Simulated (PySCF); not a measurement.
# CdF2 (SMILES [F][Cd][F]) at 3 levels

We compute a comparison of 3 runs (r2SCAN/STO-3G, wB97X/STO-3G, MP2/def2-TZVP) of CdF2. 

Program for the calculation: PySCF 2.14.0.

### 1 The system as given

The species is CdF2 (3 atoms), meant as a singlet with charge 0. As SMILES, `[F][Cd][F]`. The coordinates come from a PBE0-D4/def2-TZVP relaxation.

Bond lengths: F1–Cd2 1.921 Å, Cd2–F3 1.921 Å. Angles: F1–Cd2–F3 180.0°.

### 2 Energy and gradient at r2SCAN/STO-3G (run 1)

run.py reads:

```python
import pyscf.grad
from pyscf import gto, dft

mol = gto.M(
    atom='''
F      2.756543     1.612125     1.669762
Cd    -0.006992    -0.040629    -0.008315
F     -2.770150    -1.693762    -1.686392
''',
    spin=0,
    unit='bohr',
    max_memory=1860,
    verbose=3,
    basis='sto-3g',
)

mf = dft.RKS(mol, xc='r2scan')
mf.conv_tol = 1e-10
mf.grids.level = 5
mf.kernel()
if not mf.converged:
    mf = mf.newton().run(mf.mo_coeff, mf.mo_occ)

e_tot = mf.e_tot
print('Final energy', e_tot)
grad = mf.Gradients().kernel()
mf.analyze()
```

On the command line:

```sh
$ OMP_NUM_THREADS=1 python run.py
```

Standard output:

```text
converged SCF energy = -5610.46984641351
Final energy -5610.469846413508
--------------- RKS gradients ---------------
         x                y                z
0 F     0.0561342114     0.0336203512     0.0341710707
1 Cd    -0.0000220239     0.0000079741    -0.0000053804
2 F    -0.0561115098    -0.0336276166    -0.0341648441
----------------------------------------------
**** MO energy ****
MO #1   energy= -934.179056304393  occ= 2
MO #2   energy= -134.630323866774  occ= 2
MO #3   energy= -127.62869770716   occ= 2
MO #4   energy= -127.628697664458  occ= 2
MO #5   energy= -127.628523427972  occ= 2
MO #6   energy= -24.2449203624444  occ= 2
MO #7   energy= -24.0398266571576  occ= 2
MO #8   energy= -24.0393728959463  occ= 2
MO #9   energy= -21.5491967387086  occ= 2
MO #10  energy= -21.5491966108007  occ= 2
MO #11  energy= -21.5475897991438  occ= 2
MO #12  energy= -14.0863193991971  occ= 2
MO #13  energy= -14.0863192457689  occ= 2
MO #14  energy= -14.08524613218    occ= 2
MO #15  energy= -14.0842956279575  occ= 2
MO #16  energy= -14.0842948491578  occ= 2
MO #17  energy= -3.29033460810502  occ= 2
MO #18  energy= -2.2512399040593   occ= 2
MO #19  energy= -2.24132743848716  occ= 2
MO #20  energy= -2.24132707011476  occ= 2
MO #21  energy= -0.924114649193833 occ= 2
MO #22  energy= -0.918085126945249 occ= 2
MO #23  energy= -0.232157312371358 occ= 2
MO #24  energy= -0.155373772250917 occ= 2
MO #25  energy= -0.153604658954465 occ= 2
MO #26  energy= -0.153602841977585 occ= 2
MO #27  energy= -0.132204210670963 occ= 2
MO #28  energy= -0.132204084271276 occ= 2
MO #29  energy= -0.118327176469544 occ= 2
MO #30  energy= -0.112392542656229 occ= 2
MO #31  energy= -0.112390481578593 occ= 2
MO #32  energy= -0.0689719281041263 occ= 2
MO #33  energy= -0.0689691780229914 occ= 2
MO #34  energy= 0.123926660074976  occ= 0
MO #35  energy= 0.16710342287374   occ= 0
MO #36  energy= 0.167104692889038  occ= 0
MO #37  energy= 0.446257668335146  occ= 0
 ** Mulliken atomic charges  **
charge of    0F =     -0.35923
charge of    1Cd =      0.71847
charge of    2F =     -0.35924
Dipole moment(X, Y, Z, Debye): -0.00026,  0.00016, -0.00004
```

Run time: 12 s. Hardware: 1 thread of Intel Xeon at 2.70GHz, shared host; peak memory 0.42 GiB.

### 3 Energy and forces at wB97X/STO-3G (run 2)

job.py reads:

```python
import pyscf.grad
from pyscf import gto, dft

system = gto.M(
    atom='F 1.458700 0.853100 0.883600; Cd -0.003700 -0.021500 -0.004400; F -1.465900 -0.896300 -0.892400',
    basis='sto-3g',
    verbose=4,
    max_memory=1860,
)

mf = dft.RKS(system, xc='wb97x')
mf.conv_tol = 1e-10
mf.grids.level = 5
mf.kernel()
if not mf.converged:
    mf = mf.newton().run(mf.mo_coeff, mf.mo_occ)

energy = mf.e_tot
print(f'total energy: {energy:.8f} hartree')
grad = mf.Gradients().kernel()
mf.analyze()
```

On the command line:

```sh
$ OMP_NUM_THREADS=1 python job.py
```

Standard output:

```text
PySCF version 2.14.0

[INPUT] num. atoms = 3
[INPUT] num. electrons = 66
[INPUT] charge = 0
[INPUT] spin (= nelec alpha-beta = 2S) = 0
[INPUT] symmetry False subgroup None
[INPUT] Mole.unit = angstrom
[INPUT] Symbol           X                Y                Z      unit          X                Y                Z       unit  Magmom
[INPUT]  1 F      1.458700000000   0.853100000000   0.883600000000 AA    2.756543497903   1.612125356866   1.669762003666 Bohr   0.0
[INPUT]  2 Cd    -0.003700000000  -0.021500000000  -0.004400000000 AA   -0.006991986661  -0.040629111678  -0.008314794948 Bohr   0.0
[INPUT]  3 F     -1.465900000000  -0.896300000000  -0.892400000000 AA   -2.770149526000  -1.693761525448  -1.686391593562 Bohr   0.0

nuclear repulsion = 249.104110090833
number of shells = 17
number of NR pGTOs = 111
number of NR cGTOs = 37
basis = sto-3g
ecp = {}

[... 50 lines left out ...]
converged SCF energy = -5610.45564966029
[... 14 lines left out ...]
One-electron Energy =                -8267.766794848987047
[... 5 lines left out ...]
MO #1   energy= -934.680202796579  occ= 2
[... 3 lines left out ...]
MO #5   energy= -127.909960429001  occ= 2
[... 3 lines left out ...]
MO #9   energy= -21.7504494908453  occ= 2
[... 3 lines left out ...]
MO #13  energy= -14.3348645344597  occ= 2
[... 3 lines left out ...]
MO #17  energy= -3.45911913657447  occ= 2
[... 3 lines left out ...]
MO #21  energy= -1.07282026367028  occ= 2
[... 3 lines left out ...]
MO #25  energy= -0.317031428698362 occ= 2
[... 3 lines left out ...]
MO #29  energy= -0.263008584662524 occ= 2
[... 3 lines left out ...]
MO #33  energy= -0.213125926975346 occ= 2
[... 3 lines left out ...]
MO #37  energy= 0.566318003544088  occ= 0
[... 4 lines left out ...]
pop of  0 F 2px           1.70967
pop of  0 F 2py           1.85063
pop of  0 F 2pz           1.84820
pop of  1 Cd 1s           2.00000
pop of  1 Cd 2s           1.99998
pop of  1 Cd 3s           1.99981
pop of  1 Cd 4s           1.99883
pop of  1 Cd 5s           1.10444
pop of  1 Cd 2px          2.00000
pop of  1 Cd 2py          2.00000
pop of  1 Cd 2pz          2.00000
pop of  1 Cd 3px          1.99993
pop of  1 Cd 3py          1.99994
pop of  1 Cd 3pz          1.99994
pop of  1 Cd 4px          1.99911
pop of  1 Cd 4py          1.99896
pop of  1 Cd 4pz          1.99896
pop of  1 Cd 5px          0.16281
pop of  1 Cd 5py          0.15008
pop of  1 Cd 5pz          0.15030
pop of  1 Cd 3dxy         1.99996
pop of  1 Cd 3dyz         1.99999
pop of  1 Cd 3dz^2        2.00000
pop of  1 Cd 3dxz         1.99996
pop of  1 Cd 3dx2-y2      1.99999
pop of  1 Cd 4dxy         1.88165
pop of  1 Cd 4dyz         1.95636
pop of  1 Cd 4dz^2        1.98940
pop of  1 Cd 4dxz         1.87802
pop of  1 Cd 4dx2-y2      1.96590
pop of  2 F 1s            1.99996
pop of  2 F 2s            1.97439
pop of  2 F 2px           1.70975
pop of  2 F 2py           1.85057
pop of  2 F 2pz           1.84819
 ** Mulliken atomic charges  **
charge of    0F =     -0.38285
charge of    1Cd =      0.76571
charge of    2F =     -0.38286
Dipole moment(X, Y, Z, Debye): -0.00029,  0.00021, -0.00003
```

It took 11 s on 1 thread of Intel Xeon at 2.70GHz, shared host; peak memory 0.41 GiB.

### 4 Energy and gradient at MP2/def2-TZVP (core potential) (run 3)

geometry.xyz reads:

```xyz
3
CdF2
F      1.458700     0.853100     0.883600
Cd    -0.003700    -0.021500    -0.004400
F     -1.465900    -0.896300    -0.892400
```

input.py reads:

```python
from pyscf import gto, mp

molecule = gto.M(
    atom='geometry.xyz',
    verbose=4,
    basis='def2-tzvp',
    max_memory=1860,
    ecp={'Cd': 'def2-svp'},
    charge=0,
)

calc0 = molecule.RHF()
calc0.conv_tol = 1e-10
calc0.kernel()
if not calc0.converged:
    calc0 = calc0.newton().run(calc0.mo_coeff, calc0.mo_occ)

pt = mp.MP2(calc0, frozen=2).run()
etot = pt.e_tot
print('E = %.10f Eh' % etot)
grad = pt.nuc_grad_method().kernel()
dip = calc0.dip_moment()
pop, q = calc0.mulliken_pop()
```

On the command line:

```sh
$ OMP_NUM_THREADS=1 python input.py
```

Standard output:

```text
PySCF version 2.14.0

[INPUT] num. atoms = 3
[INPUT] num. electrons = 38
[INPUT] charge = 0
[INPUT] spin (= nelec alpha-beta = 2S) = 0
[INPUT] symmetry False subgroup None
[INPUT] Mole.unit = angstrom
[INPUT] Symbol           X                Y                Z      unit          X                Y                Z       unit  Magmom
[INPUT]  1 F      1.458700000000   0.853100000000   0.883600000000 AA    2.756543497903   1.612125356866   1.669762003666 Bohr   0.0
[INPUT]  2 Cd    -0.003700000000  -0.021500000000  -0.004400000000 AA   -0.006991986661  -0.040629111678  -0.008314794948 Bohr   0.0
[INPUT]  3 F     -1.465900000000  -0.896300000000  -0.892400000000 AA   -2.770149526000  -1.693761525448  -1.686391593562 Bohr   0.0

nuclear repulsion = 110.299829855687
number of shells = 36
number of NR pGTOs = 157
number of NR cGTOs = 102
basis = def2-tzvp
ecp = {'Cd': 'def2-svp'}

[... 41 lines left out ...]
converged SCF energy = -365.854769382522
[... 15 lines left out ...]
Dipole moment(X, Y, Z, Debye): -0.00070,  0.00057, -0.00005
[... 67 lines left out ...]
pop of  1 Cd 4f-1         0.00006
pop of  1 Cd 4f+0         0.00024
pop of  1 Cd 4f+1         0.00017
pop of  1 Cd 4f+2         0.00023
pop of  1 Cd 4f+3         0.00016
pop of  2 F 1s            0.77341
pop of  2 F 2s            1.20037
pop of  2 F 3s            0.59370
pop of  2 F 4s            0.98949
pop of  2 F 5s            0.41808
pop of  2 F 2px           0.71996
pop of  2 F 2py           0.75289
pop of  2 F 2pz           0.75233
pop of  2 F 3px           0.74582
pop of  2 F 3py           0.75889
pop of  2 F 3pz           0.75867
pop of  2 F 4px           0.39329
pop of  2 F 4py           0.41508
pop of  2 F 4pz           0.41472
pop of  2 F 3dxy          0.00004
pop of  2 F 3dyz          0.00002
pop of  2 F 3dz^2         0.00002
pop of  2 F 3dxz          0.00004
pop of  2 F 3dx2-y2       0.00003
pop of  2 F 4dxy          0.00136
pop of  2 F 4dyz          0.00067
pop of  2 F 4dz^2         0.00071
pop of  2 F 4dxz          0.00138
pop of  2 F 4dx2-y2       0.00108
pop of  2 F 4f-3          0.00002
pop of  2 F 4f-2          0.00002
pop of  2 F 4f-1          0.00001
pop of  2 F 4f+0          0.00001
pop of  2 F 4f+1          0.00002
pop of  2 F 4f+2          0.00002
pop of  2 F 4f+3          0.00002
 ** Mulliken atomic charges  **
charge of    0F =     -0.69216
charge of    1Cd =      1.38432
charge of    2F =     -0.69216
```

Wall time 20 s (1 thread of Intel Xeon at 2.70GHz, shared host); peak memory 1.4 GiB.

### 5 All runs side by side

```
run                           level  integration grid  core potential   energy (Eh)  dipole moment (D) of the reference  HOMO energy (eV)  LUMO energy (eV)  wall time
  1                   r2SCAN/STO-3G                 5               –  -5610.469846                                0.00             -1.88              3.37       12 s
  2                    wB97X/STO-3G                 5               –  -5610.455650                                0.00             -5.80              6.75       11 s
  3  MP2/def2-TZVP (core potential)                 –        def2-svp   -366.866648                                0.00            -14.97              0.62       20 s
```

### 6 Outcome

| quantity | value |
| --- | --- |
| run 3: total energy | -366.86665 Eh |
| run 3: dipole moment (Hartree–Fock density) | 0.00 D |
| run 3: HOMO energy (Hartree–Fock orbitals) | -14.97 eV |
| run 3: LUMO energy (Hartree–Fock orbitals) | 0.62 eV |
| run 3: HOMO–LUMO gap (Hartree–Fock orbitals) | 15.59 eV |
| run 3: correlation energy (2 core orbitals frozen) | -1011.9 mEh |
| run 3: largest force on an atom | 0.137 eV/Å |

In words: Totals of different functionals can't be ranked against each other. Some runs of one species differ in core potentials or relativity; totals across that change don't compare. In runs 1, 2 the basis is minimal, so the values are rough. In runs 1, 2 relativity is left out where basis or elements ask for it. All runs together took 43 s, the longest 20 s.
